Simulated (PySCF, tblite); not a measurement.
**C6H9BOSi: geometry, infrared bands and NMR shifts**

Wanted: the infrared bands and NMR shifts of C6H9BOSi (`[SiH3]OB1C=CC=CC=C1`), by calculation.

Computed with tblite 0.8.0 and PySCF 2.14.0, with density-fitted response routines of our own, on a single molecule in the gas phase. Atoms are numbered from 0 throughout.

## (1) Starting geometry

18 atoms, charge 0, multiplicity 1; geometry from: force field or distance geometry start.

Bonds of the start (Å): Si0–O1 1.70, O1–B2 1.44, B2–C3 1.58, C3–C4 1.34, C4–C5 1.47, C5–C6 1.32, C6–C7 1.48, C7–C8 1.33, C8–B2 1.56, Si0–H9 1.48, Si0–H10 1.48, Si0–H11 1.48, C3–H12 1.08, C4–H13 1.09, C5–H14 1.10, C6–H15 1.08, C7–H16 1.10, C8–H17 1.08.

## (2) Relaxing the molecule with GFN2-xTB

What the job is given:

```
{"job": {"kind": "relax", "xc": "GFN2-xTB", "basis": "xTB"}, "charge": 0, "multiplicity": 1}
Si     3.240800    -0.253500    -0.103300
O      1.897600    -0.282500     0.937300
B      0.611400    -0.352900     0.289700
C      0.260000     0.832300    -0.691100
C     -0.946000     1.361900    -0.933600
C     -2.260000     0.998800    -0.391800
C     -2.607100    -0.028400     0.366500
C     -1.789500    -1.137900     0.907700
C     -0.467200    -1.314100     0.890000
H      4.481500    -0.310500     0.706900
H      3.346100     1.007200    -0.870900
H      3.287700    -1.426800    -1.003500
H      1.107600     1.265200    -1.208600
H     -0.960400     2.179900    -1.656600
H     -3.102100     1.673700    -0.621300
H     -3.648200    -0.062800     0.652000
H     -2.392900    -1.930300     1.379800
H     -0.067900    -2.213000     1.339100
```

Run with:

```
$ OMP_NUM_THREADS=1 python probes_run.py task.json out
```

One launch serves the whole session: the jobs run in the order shown.

What it wrote:

```text
step      E/eV     max force
  0    -665.84324    2.926
  1    -666.13321    2.018
  2    -666.28419    0.994
  3    -666.39328    1.036
  4    -666.44197    0.577
  5    -666.46661    0.434
  6    -666.48743    0.389
  7    -666.51074    0.384
  8    -666.52859    0.391
  9    -666.54363    0.356
 10    -666.55709    0.324
 11    -666.57117    0.345
 12    -666.58536    0.273
 13    -666.59714    0.287
 14    -666.60820    0.301
 15    -666.61945    0.321
 16    -666.62687    0.194
 17    -666.63193    0.176
 18    -666.63706    0.190
 19    -666.64319    0.278
 20    -666.65122    0.285
 21    -666.65950    0.184
 22    -666.66569    0.169
 23    -666.67000    0.142
 24    -666.67409    0.154
 25    -666.67878    0.155
 26    -666.68375    0.153
 27    -666.68828    0.139
 28    -666.69242    0.157
 29    -666.69656    0.139
 30    -666.70035    0.129
 31    -666.70323    0.121
 32    -666.70545    0.103
 33    -666.70770    0.108
 34    -666.71011    0.135
 35    -666.71220    0.110
 36    -666.71369    0.089
 37    -666.71466    0.058
 38    -666.71527    0.049
 39    -666.71570    0.068
 40    -666.71634    0.082
 41    -666.71695    0.054
 42    -666.71747    0.046
 43    -666.71777    0.032
 44    -666.71792    0.022
 45    -666.71800    0.016
 46    -666.71807    0.017
 47    -666.71813    0.020
 48    -666.71820    0.022
 49    -666.71827    0.019
 50    -666.71832    0.013
 51    -666.71835    0.010
 52    -666.71836    0.009
```

Relaxation path: (not every step is listed)

```csv
step,energy from step 0 (eV),largest force (eV/Å)
0,0.0000,2.9262
1,-0.2900,2.0177
2,-0.4409,0.9940
3,-0.5500,1.0364
4,-0.5987,0.5765
5,-0.6234,0.4337
6,-0.6442,0.3889
7,-0.6675,0.3844
8,-0.6853,0.3915
11,-0.7279,0.3450
14,-0.7650,0.3007
17,-0.7887,0.1761
20,-0.8080,0.2845
23,-0.8268,0.1418
26,-0.8405,0.1533
29,-0.8533,0.1388
32,-0.8622,0.1028
35,-0.8690,0.1102
38,-0.8720,0.0490
41,-0.8737,0.0541
44,-0.8747,0.0217
47,-0.8749,0.0201
48,-0.8750,0.0225
49,-0.8750,0.0193
50,-0.8751,0.0135
51,-0.8751,0.0098
52,-0.8751,0.0094
```

Distances of close pairs at the start and the end, largest changes first:

```csv
bond,before (Å),after (Å),change (Å)
Si0–O1,1.699,1.601,-0.098
O1–B2,1.442,1.347,-0.094
C6–C7,1.481,1.421,-0.059
C4–C5,1.467,1.421,-0.046
C5–C6,1.323,1.360,+0.037
B2–C3,1.578,1.542,-0.036
B2–C8,1.564,1.542,-0.022
C7–C8,1.334,1.355,+0.021
```

The next job starts from the end point, and lists it.

## (3) Infrared spectrum with GFN2-xTB

What the job is given:

```
{"job": {"kind": "ir", "xc": "GFN2-xTB", "basis": "xTB"}, "charge": 0, "multiplicity": 1}
Si     3.431052    -0.397187    -0.138434
O      1.877402    -0.618176     0.179391
B      0.571542    -0.293676     0.112150
C      0.143270     0.931378    -0.721359
C     -1.096423     1.443108    -0.910762
C     -2.336593     0.978400    -0.394837
C     -2.620630    -0.081543     0.408674
C     -1.768304    -1.058290     0.991718
C     -0.422714    -1.179999     0.889672
H      4.093451    -0.491022     1.163088
H      3.710388     0.904552    -0.759090
H      3.804070    -1.477056    -1.052925
H      0.946594     1.460602    -1.226316
H     -1.190779     2.327389    -1.535170
H     -3.191493     1.572949    -0.699231
H     -3.669903    -0.211581     0.652194
H     -2.298923    -1.788362     1.596702
H      0.009234    -2.015167     1.432876
```

What it wrote:

```text
mode    cm-1     km/mol
  1      39.0      0.06
  2      44.1      0.15
  3      77.0      0.40
  4      98.4      1.22
  5     212.0      0.01
  6     266.3      0.08
  7     276.8      0.93
  8     335.5      1.45
  9     406.3      0.65
 10     510.4      0.47
 11     525.2      0.01
 12     548.8     13.39
 13     614.2     60.94
 14     627.9     98.71
 15     708.4     68.53
 16     756.8      6.79
 17     765.0    224.64
 18     801.1     48.00
 19     802.4    179.92
 20     824.5    491.79
 21     830.8      4.17
 22     872.4      8.98
 23     911.9     85.96
 24     944.3      0.00
 25     953.4      9.36
 26     961.1      0.08
 27     981.6      0.05
 28    1053.6      3.04
 29    1187.2     18.88
 30    1230.9     97.70
 31    1268.5      0.67
 32    1296.4    644.46
 33    1316.2    354.48
 34    1371.3      1.59
 35    1402.1    123.35
 36    1451.8      0.36
 37    1499.0     38.31
 38    1604.8      4.18
 39    1623.9     25.15
 40    2194.9    355.34
 41    2245.7    419.60
 42    2262.5    156.37
 43    3000.4     23.99
 44    3002.8     24.29
 45    3019.1     65.67
 46    3024.8     35.42
 47    3029.4     94.32
 48    3043.9     61.49
```

The strongest bands and the atoms that carry them (share of the mass-weighted mode):

```csv
cm⁻¹,km/mol,atoms
765,224.6,"H11 47 %, H9 46 %"
802,179.9,"H10 47 %, H11 17 %, H9 11 %"
824,491.8,"H9 33 %, H10 31 %, H11 25 %"
1296,644.5,"O1 32 %, B2 23 %, H14 18 %, H15 17 %"
1316,354.5,"H15 27 %, H14 26 %, B2 14 %, O1 11 %"
2195,355.3,H10 89 %
2246,419.6,"H11 49 %, H9 46 %"
2262,156.4,"H9 47 %, H11 44 %"
```

## (4) Nuclear shieldings: PBE0/pcSseg-1

Settings changed since step 3:

```diff
@@ -1,2 +1,2 @@
-{"job": {"kind": "ir", "xc": "GFN2-xTB", "basis": "xTB"}, "charge": 0, "multiplicity": 1}
+{"job": {"kind": "nmr", "xc": "PBE0", "basis": "pcSseg-1"}, "charge": 0, "multiplicity": 1}
 Si     3.431052    -0.397187    -0.138434
```

Level: GIAO PBE0/pcSseg-1 NMR shielding, non-relativistic, gas phase.

What it wrote:

```text
coarse grid: 15896 points
cycle   1  E = -622.9222136710  dE =  1.356e+00  |g| = 7.536e-01  |ddm| = 4.081e+00
cycle   2  E = -622.7258002922  dE =  1.964e-01  |g| = 1.237e+00  |ddm| = 1.708e+00
cycle   3  E = -623.0310739018  dE = -3.053e-01  |g| = 1.569e-01  |ddm| = 1.236e+00
cycle   4  E = -623.0367083645  dE = -5.634e-03  |g| = 5.755e-02  |ddm| = 2.017e-01
cycle   5  E = -623.0374593738  dE = -7.510e-04  |g| = 2.782e-02  |ddm| = 7.412e-02
cycle   6  E = -623.0376644365  dE = -2.051e-04  |g| = 3.034e-03  |ddm| = 2.654e-02
cycle   7  E = -623.0376667395  dE = -2.303e-06  |g| = 7.017e-04  |ddm| = 3.695e-03
final grid: 149944 points
cycle   8  E = -623.0987972191  dE = -2.897e-05  |g| = 1.003e-02  |ddm| = 3.333e-02
cycle   9  E = -623.0987747772  dE =  2.244e-05  |g| = 1.479e-02  |ddm| = 1.967e-02
cycle  10  E = -623.0988187615  dE = -4.398e-05  |g| = 1.696e-03  |ddm| = 1.210e-02
cycle  11  E = -623.0988194016  dE = -6.402e-07  |g| = 3.031e-04  |ddm| = 1.749e-03
cycle  12  E = -623.0988194177  dE = -1.610e-08  |g| = 1.668e-04  |ddm| = 4.133e-04
cycle  13  E = -623.0988194256  dE = -7.894e-09  |g| = 2.936e-05  |ddm| = 1.824e-04
cycle  14  E = -623.0988194259  dE = -2.458e-10  |g| = 5.130e-06  |ddm| = 4.065e-05
converged SCF energy = -623.0988194259

GIAO shielding tensors (ppm)
atom      isotropic    diamagn.    paramagn.     s11        s22        s33       span
  0 Si     399.760     880.012    -480.252    362.460    368.194    468.625    106.165
  1 O      224.245     395.392    -171.147    100.638    206.436    365.659    265.021
  2 B       66.141     194.622    -128.481     33.917     64.243    100.263     66.345
  3 C       34.770     261.960    -227.190    -91.664     27.563    168.412    260.076
  4 C       33.816     254.945    -221.129    -92.704     31.037    163.114    255.818
  5 C       46.528     255.293    -208.765    -63.988     45.728    157.844    221.832
  6 C       45.667     255.075    -209.408    -65.310     44.473    157.838    223.148
  7 C       33.513     254.554    -221.040    -93.620     31.533    162.627    256.247
  8 C       29.527     260.165    -230.638    -96.304     23.052    161.831    258.135
  9 H       26.436      28.596      -2.160     22.942     25.060     31.307      8.365
 10 H       26.134      29.454      -3.320     22.486     25.487     30.429      7.944
 11 H       26.455      28.726      -2.272     23.366     24.749     31.249      7.883
 12 H       24.105      33.725      -9.619     20.292     21.762     30.262      9.971
 13 H       23.702      30.393      -6.691     20.194     22.738     28.175      7.981
 14 H       24.418      28.584      -4.166     20.711     24.324     28.219      7.508
 15 H       24.390      28.246      -3.856     20.711     24.255     28.204      7.493
 16 H       23.673      29.502      -5.829     20.235     22.770     28.016      7.781
 17 H       24.079      32.074      -7.995     20.296     22.238     29.704      9.408
```

It took 40 s on 1 thread of Arm Neoverse V2, shared host; peak memory 0.92 GiB.

The references, computed at this level on geometries of the same kind, shield at (ppm): 1H TMS 31.72, 13C TMS 186.9, 29Si TMS 349.2, 17O H2O 336.1, 11B BF3·OEt2 100.1. Their shielding less the atom's gives the shift. The references are single molecules in the gas phase, so shifts against H2O, NH3, PH3, H3PO4 or CFCl3 are not on the usual liquid scales and can be off by tens of ppm. Atoms listed in one row are averaged.

```csv
atoms,environment,σ (ppm),δ (ppm),δ scaled to CDCl3
"C3, C8",alkene CH,32.1,154.8,149.1
"C4, C7",alkene CH,33.7,153.3,147.7
"C5, C6",alkene CH,46.1,140.8,135.5
"H13, H16",hydrogen on an alkene CH,23.69,8.03,7.68
"H12, H17",hydrogen on an alkene CH,24.09,7.62,7.29
"H14, H15",hydrogen on an alkene CH,24.40,7.31,7.00
"H9, H10, H11",hydrogen on a silicon bonded to O,26.34,5.38,–
Si0,"silicon bonded to O, 3 H",399.8,-50.6,–
O1,"oxygen bonded to B, Si",224.2,111.8,–
B2,"boron bonded to 2 C, O, in a 7-membered ring",66.1,33.9,–
```

The scaled column applies a straight-line fit of computed shieldings to shifts measured in CDCl3 (root-mean-square error 0.16 ppm for H, 1.9 ppm for C).

Charges from the same density, by scheme (e):

```csv
atoms,Mulliken,IAO,Hirshfeld,ESP fit
Si0,0.69,0.89,0.40,0.59
O1,-0.58,-0.63,-0.25,-0.56
B2,0.67,0.30,0.17,0.79
"C3, C8",-0.31,-0.26,-0.11,-0.50
"C4, C7",-0.09,-0.11,-0.03,0.02
"C5, C6",-0.12,-0.14,-0.03,-0.16
```

Mayer bond orders: Si0–O1 0.96, O1–B2 1.07, B2–C3 1.01, C3–C4 1.71, C4–C5 1.27, C5–C6 1.66, C6–C7 1.27, C7–C8 1.70, C8–B2 1.01.

Ring of atoms B2, C3, C4, C5, C6, C7, C8: NICS(0) -1.9, NICS(1) -5.3, NICS(1)zz -13.3 ppm (means of both faces).

## (5) Summary of results

| quantity | value |
| --- | --- |
| strongest single infrared mode (GFN2-xTB) | 1296 cm⁻¹, 644 km/mol |
| zero-point energy (GFN2-xTB) | 81.2 kcal/mol |
| 13C shifts against TMS (PBE0/pcSseg-1, means over atoms taken as alike) | 154.8, 153.3, 140.8 ppm |
| 1H shifts against TMS (PBE0/pcSseg-1, means over atoms taken as alike) | 8.03, 7.62, 7.31, 5.38 ppm |
| 29Si shifts against TMS (PBE0/pcSseg-1) | -50.6 ppm |
| 17O shifts against H2O (PBE0/pcSseg-1) | 111.8 ppm |
| 11B shifts against BF3·OEt2 (PBE0/pcSseg-1) | 33.9 ppm |

In words: The optimisation took 52 steps and gained 0.875 eV; among the close pairs (by a distance rule), Si0–O1 changed most, from 1.699 to 1.601 Å. No mode is imaginary among the 48: a minimum at this level. The strongest single mode, at 1296 cm⁻¹, is spread over several atoms, O1, B2, H14, H15 among them. Unscaled tight-binding wavenumbers are off by several per cent, some by more. Its intensities can rank the bands wrongly.
